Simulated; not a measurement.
# Zr3SiF2: what a guessed cell relaxes into

The task: take a trial cell of Zr3SiF2 to zero force and stress.

Computed with an electronic-structure code (DFT PBE, scalar-relativistic, plane waves, PAW, unless a step's input says otherwise).

### 1 The structure to begin with

Symmetry: P4/mmm, No. 123, tetragonal system. Conventional cell: a = 3.600 Å, b = 3.600 Å, c = 8.341 Å, α = 90.00°, β = 90.00°, γ = 90.00°. Around Zr (site symmetry 4mm) lie 2 Zr at 2.67 to 2.83 Å. Around Zr (site symmetry 4/mmm) lie 4 F at 1.80 Å and 4 Si at 2.55 Å. Si (site symmetry 4/mmm) is surrounded by 4 F at 1.80 Å and 4 Zr at 2.55 Å. F (site symmetry mmm) has 2 Zr at 1.80 Å and 2 Si at 1.80 Å as nearest neighbours.

Structure file:

```xyz
6
Lattice="3.5996 0.0000 0.0000 0.0000 3.5996 0.0000 0.0000 0.0000 8.3413" Properties=species:S:1:pos:R:3 pbc="T T T"
Zr    0.0000    0.0000    5.5067
Zr    0.0000    0.0000    2.8346
Zr    0.0000    0.0000    0.0000
Si    1.7998    1.7998    0.0000
F     1.7998    0.0000    0.0000
F     0.0000    1.7998    0.0000
```

The cell is invented: random cell by space group and Wyckoff sites (P4/mmm, No. 123). Lengths come from tabulated atomic sizes and are only a guess.

### 2 A first look at the guess

The input, input.yaml:

```yaml
crystal:
  lattice:
    - [3.59956051, 0.0, 0.0]
    - [0.0, 3.59956051, 0.0]
    - [0.0, 0.0, 8.34126405]
  atoms:
    - { symbol: Zr, position: [0.0, 0.0, 0.66017402] }
    - { symbol: Zr, position: [0.0, 0.0, 0.33982598] }
    - { symbol: Zr, position: [0.0, 0.0, 0.0] }
    - { symbol: Si, position: [0.5, 0.5, 0.0] }
    - { symbol: F, position: [0.5, 0.0, 0.0] }
    - { symbol: F, position: [0.0, 0.5, 0.0] }
basis:
  ecutwfc: 420
kpoints:
  mp_grid: { grid: [6, 6, 2] }
hamiltonian:
  xc: pbe
scf:
  occupations: { method: gaussian, width: 0.1 }
  lower_state_search: "off"
output:
  forces: true
  stress: true
  eigenvalues: true
```

Launch:

```
> dft run input.yaml --threads 1 --pin off --max-ram 2560MiB --backend cpu --events-out ev --progress --plain --runs-dir out
```

The log of the run, cut to the lines that bear on the results:

```text
Warning: RAYON_NUM_THREADS=1 ignored (pool sized by the plan → 1); use --threads N
[...]
Pseudopotentials: kind: paw
Pseudopotential: Zr, paw, valence charge 12, recommended cutoff 420 eV (normal), Zr.paw
Pseudopotential: Si, paw, valence charge 4, recommended cutoff 420 eV (normal), Si.paw
Pseudopotential: F, paw, valence charge 7, recommended cutoff 420 eV (normal), F.paw
Functional definition: PBE
[...]
Crystal: 6 atoms, lattice volume = 108.076 Å³
Basis set: ecut = 420 eV, 2099 PW (Γ), exchange–correlation on 50×50×120 points (8 copies of the dense FFT grid, shifted against one another)
Bands: 33, of which v1, the nominal top of the filled ones, is band 27 counted from 1 (26 counted from 0)
Symmetry: 16 space group operations
[...]
SCF converged after 9 iterations
Free energy (F): -14785.383288 eV
[...]
E sigma→0 (E₀):  -14785.364851 eV
Entropy (-TS):   -0.036875 eV (-6.146 meV/atom)
Fermi energy:    11.855240 eV
[...]
--- Forces (eV/Å), atoms counted from 1 ---
  atom   1  Zr    -0.00000000     0.00000000    -0.75228654
  atom   2  Zr     0.00000000     0.00000000     0.75228654
  atom   3  Zr     0.00000000     0.00000000     0.00000000
  atom   4  Si    -0.00000000     0.00000000     0.00000000
  atom   5  F      0.00000000    -0.00000000    -0.00000000
  atom   6  F     -0.00000000     0.00000000     0.00000000
[...]
--- Stress (GPa, compression-positive) ---
       91.059307       0.000000       0.000000
        0.000000      91.059307       0.000000
        0.000000       0.000000       5.024912
  P = ⅓ Tr σ = 62.3812 GPa (623.812 kbar)
--- Band table (eV; the first three rows and the last of 20) ---
[...]
```

Run time: 10 s. Hardware: 1 thread of AMD EPYC 7R43 (Zen 3), shared host; peak memory 0.43 GiB.

Read-out: pressure 62.4 GPa, largest force 0.75 eV/Å, gap on this mesh none (metal). A cheap, loose relaxation comes first.

(Continued in part 2 of 4.)
